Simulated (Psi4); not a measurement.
# CH2FI (fluoroiodomethane) at DSD-PBEPBE/LANL2DZ (density fitting, core potential, density fitting for correlation, Cartesian functions)

Aim: the vertical ionisation energy of CH2FI (fluoroiodomethane) at DSD-PBEPBE/LANL2DZ (density fitting, core potential, density fitting for correlation, Cartesian functions), from 2 runs. 

The calculation is run with Psi4 1.11.

2 further runs of the same task are left out: 2 set aside as unsound or not needed.

**1. The system as given**

CH2FI: 5 atoms, total charge 0, spin state singlet. SMILES: `FCI`. Geometry: relaxed at PBE0-D4/def2-TZVP.

Bond lengths: F1–C2 1.353 Å, C2–I3 2.142 Å, C2–H4 1.088 Å, C2–H5 1.088 Å. Angles: F1–C2–I3 111.0°, F1–C2–H4 109.9°, F1–C2–H5 109.9°, I3–C2–H4 106.6°, I3–C2–H5 106.6°, H4–C2–H5 112.7°.

**2. A single-point energy at DSD-PBEPBE/LANL2DZ (density fitting, core potential, density fitting for correlation, Cartesian functions)**

Input file input.inp:

```
memory 1.6 GB

molecule {
  0 1
  F      1.196300     0.710900    -0.175500
  C      0.160600    -0.114100     0.103400
  I     -1.632300     0.547900    -0.864200
  H      0.368100    -1.112000    -0.277200
  H     -0.042700    -0.106200     1.172200
  units angstrom
}

set {
  basis LANL2DZ
  reference rks
  scf_type df
  num_frozen_docc 0
}

e, wfn = energy('dsd-pbepbe', return_wfn=True)
```

Command:

```sh
$ psi4 -n 1 input.inp input.out
```

input.out:

```text
[...]
    !!!  WARNING: ECP capability is in beta. Please check occupations closely.  !!!
[...]
  Running in c1 symmetry.
[...]
  Nuclear repulsion =   56.586156070412727
[...]
  Multiplicity = 1
[...]
  Nalpha       = 12
  Nbeta        = 12
[...]
    Number of basis functions: 30
[...]
   @DF-RKS iter   1:  -149.93623597507730   -1.27285e+00   7.64439e-03 DIIS/ADIIS
[...]
   @DF-RKS iter   8:  -149.96524816220125   -5.00768e-09   2.14635e-07 DIIS
[...]
    Orbital Energies [Eh]
    ---------------------
    Doubly Occupied:
       1A    -25.746806     2A    -11.004152     3A     -1.508211
       4A     -0.932627     5A     -0.793794     6A     -0.679819
       7A     -0.658959     8A     -0.615744     9A     -0.516097
      10A     -0.430165    11A     -0.350975    12A     -0.345436
[...]
  @DF-RKS Final Energy:  -149.96524816220125
   => Energetics <=
    Nuclear Repulsion Energy =             56.5861560704127271
    One-Electron Energy =                -322.0977182104667236
    Two-Electron Energy =                 120.9431483489733381
    DFT Exchange-Correlation Energy =      -5.3968343711205806
    Empirical Dispersion Energy =           0.0000000000000000
    VV10 Nonlocal Energy =                  0.0000000000000000
    Total Energy =                       -149.9652481622012488
[...]
 Multipole Moments:
 ------------------------------------------------------------------------------------
     Multipole            Electronic (a.u.)      Nuclear  (a.u.)        Total (a.u.)
 ------------------------------------------------------------------------------------
 L = 1.  Multiply by 2.5417464519 to convert [e a0] to [Debye]
 Dipole X            :        -53.0177463           52.8518721           -0.1658743
 Dipole Y            :          6.3295110           -7.0704977           -0.7409866
 Dipole Z            :        -19.4209032           19.8880662            0.4671630
 Magnitude           :                                                    0.8915249
[...]
```

Wall time 6.3 s (1 thread of Intel Xeon Platinum 8259CL at 2.50GHz (Skylake/Cascade Lake), shared host); peak memory 0.3 GiB.

**3. The doublet cation at the same level**

Input file input.json:

```json
{
  "schema_name": "qcschema_input",
  "schema_version": 1,
  "molecule": {
    "schema_name": "qcschema_molecule",
    "schema_version": 2,
    "symbols": ["F", "C", "I", "H", "H"],
    "geometry": [2.26067936, 1.3434063, -0.33164693, 0.30349002, -0.21561775, 0.19539768, -3.08459995, 1.03538094, -1.63310132, 0.69560819, -2.10137545, -0.52383208, -0.08069131, -0.20068891, 2.21513696],
    "molecular_charge": 1,
    "molecular_multiplicity": 2
  },
  "driver": "energy",
  "model": {
    "method": "dsd-pbepbe",
    "basis": "LANL2DZ"
  },
  "keywords": {
    "reference": "uks",
    "scf_type": "df",
    "num_frozen_docc": 0
  }
}
```

Command:

```sh
$ psi4 --qcschema input.json -n 1 --memory 1600MB
```

stdout:

```text
[...]
    !!!  WARNING: ECP capability is in beta. Please check occupations closely.  !!!
[...]
  Running in c1 symmetry.
[...]
  Nuclear repulsion =   56.586156184739842
[...]
  Multiplicity = 2
[...]
  Nalpha       = 12
  Nbeta        = 11
[...]
    Number of basis functions: 30
[...]
   @DF-UKS iter   1:  -149.56512011982602   -6.69771e-01   7.37868e-03 DIIS/ADIIS
[...]
   @DF-UKS iter  15:  -149.60188661140143   -1.71164e-08   4.92460e-07 DIIS
[...]
   @S^2 Observed:                7.545501700E-01
[...]
    Orbital Energies [Eh]
    ---------------------
    Alpha Occupied:
       1A    -25.957080     2A    -11.236580     3A     -1.716409
       4A     -1.203448     5A     -1.069248     6A     -0.899151
       7A     -0.865935     8A     -0.837660     9A     -0.736711
      10A     -0.683785    11A     -0.679141    12A     -0.642906
    Alpha Virtual:
      13A     -0.205824    14A     -0.032761    15A      0.044671
      16A      0.077120    17A      0.127740    18A      0.172931
      19A      0.224349    20A      0.242985    21A      0.252249
      22A      0.312791    23A      0.680698    24A      0.886449
      25A      0.892896    26A      0.911802    27A      0.966709
[...]
  @DF-UKS Final Energy:  -149.60188661140143
   => Energetics <=
    Nuclear Repulsion Energy =             56.5861561847398420
    One-Electron Energy =                -316.3477868585380293
    Two-Electron Energy =                 115.4639091353452329
    DFT Exchange-Correlation Energy =      -5.3041650729484386
    Empirical Dispersion Energy =           0.0000000000000000
    VV10 Nonlocal Energy =                  0.0000000000000000
    Total Energy =                       -149.6018866114014259
[...]
 Multipole Moments:
 ------------------------------------------------------------------------------------
     Multipole            Electronic (a.u.)      Nuclear  (a.u.)        Total (a.u.)
 ------------------------------------------------------------------------------------
 L = 1.  Multiply by 2.5417464519 to convert [e a0] to [Debye]
 Dipole X            :        -53.1823221           52.8518720           -0.3304501
 Dipole Y            :          6.1776986           -7.0704976           -0.8927990
 Dipole Z            :        -19.3621673           19.8880663            0.5258989
 Magnitude           :                                                    1.0875923
[...]
```

The result, in JSON:

```text
{
 "driver": "energy",
 "model": {
  "method": "dsd-pbepbe",
  "basis": "LANL2DZ"
 },
 "success": true,
 "return_result": -149.72259019341504,
 "properties": {
  "calcinfo_nbasis": 30,
  "calcinfo_nmo": 30,
  "calcinfo_nalpha": 12,
  "calcinfo_nbeta": 11,
  "calcinfo_natom": 5,
  "nuclear_repulsion_energy": 56.58615618473984,
  "return_energy": -149.72259019341504,
  "scf_one_electron_energy": -316.34778685853803,
  "scf_two_electron_energy": 115.46390913534523,
  "scf_xc_energy": -5.304165072948439,
  "scf_dipole_moment": [-0.3304501026931632, -0.8927990088483737, 0.5258989430578005],
  "scf_total_energy": -149.60188661140143,
  "scf_iterations": 15
 }
}
```

Wall time 11 s (1 thread of Intel Xeon Platinum 8259CL at 2.50GHz (Skylake/Cascade Lake), shared host); peak memory 0.3 GiB.

**4. Outcome**

Level: DSD-PBEPBE/LANL2DZ (density fitting, core potential, density fitting for correlation, Cartesian functions).

| quantity | value |
| --- | --- |
| singlet CH2FI: total energy | -150.08893 Eh |
| singlet CH2FI: HOMO energy (SCF part's orbitals) | -9.40 eV |
| singlet CH2FI: LUMO energy (SCF part's orbitals) | 1.08 eV |
| singlet CH2FI: HOMO–LUMO gap (SCF part's orbitals) | 10.48 eV |
| doublet cation: total energy | -149.72259 Eh |
| doublet cation: HOMO energy (SCF part's orbitals) (highest over α and β) | -16.85 eV |
| doublet cation: LUMO energy (SCF part's orbitals) (lowest over α and β) | -10.34 eV |
| doublet cation: ⟨S²⟩ | 0.755 |
| vertical ionisation energy (to the doublet cation) | 9.969 eV |

Removing an electron at fixed nuclei costs 9.97 eV (962 kJ/mol). The negative HOMO energy of the first species, 9.40 eV, lies 0.57 eV below that difference.
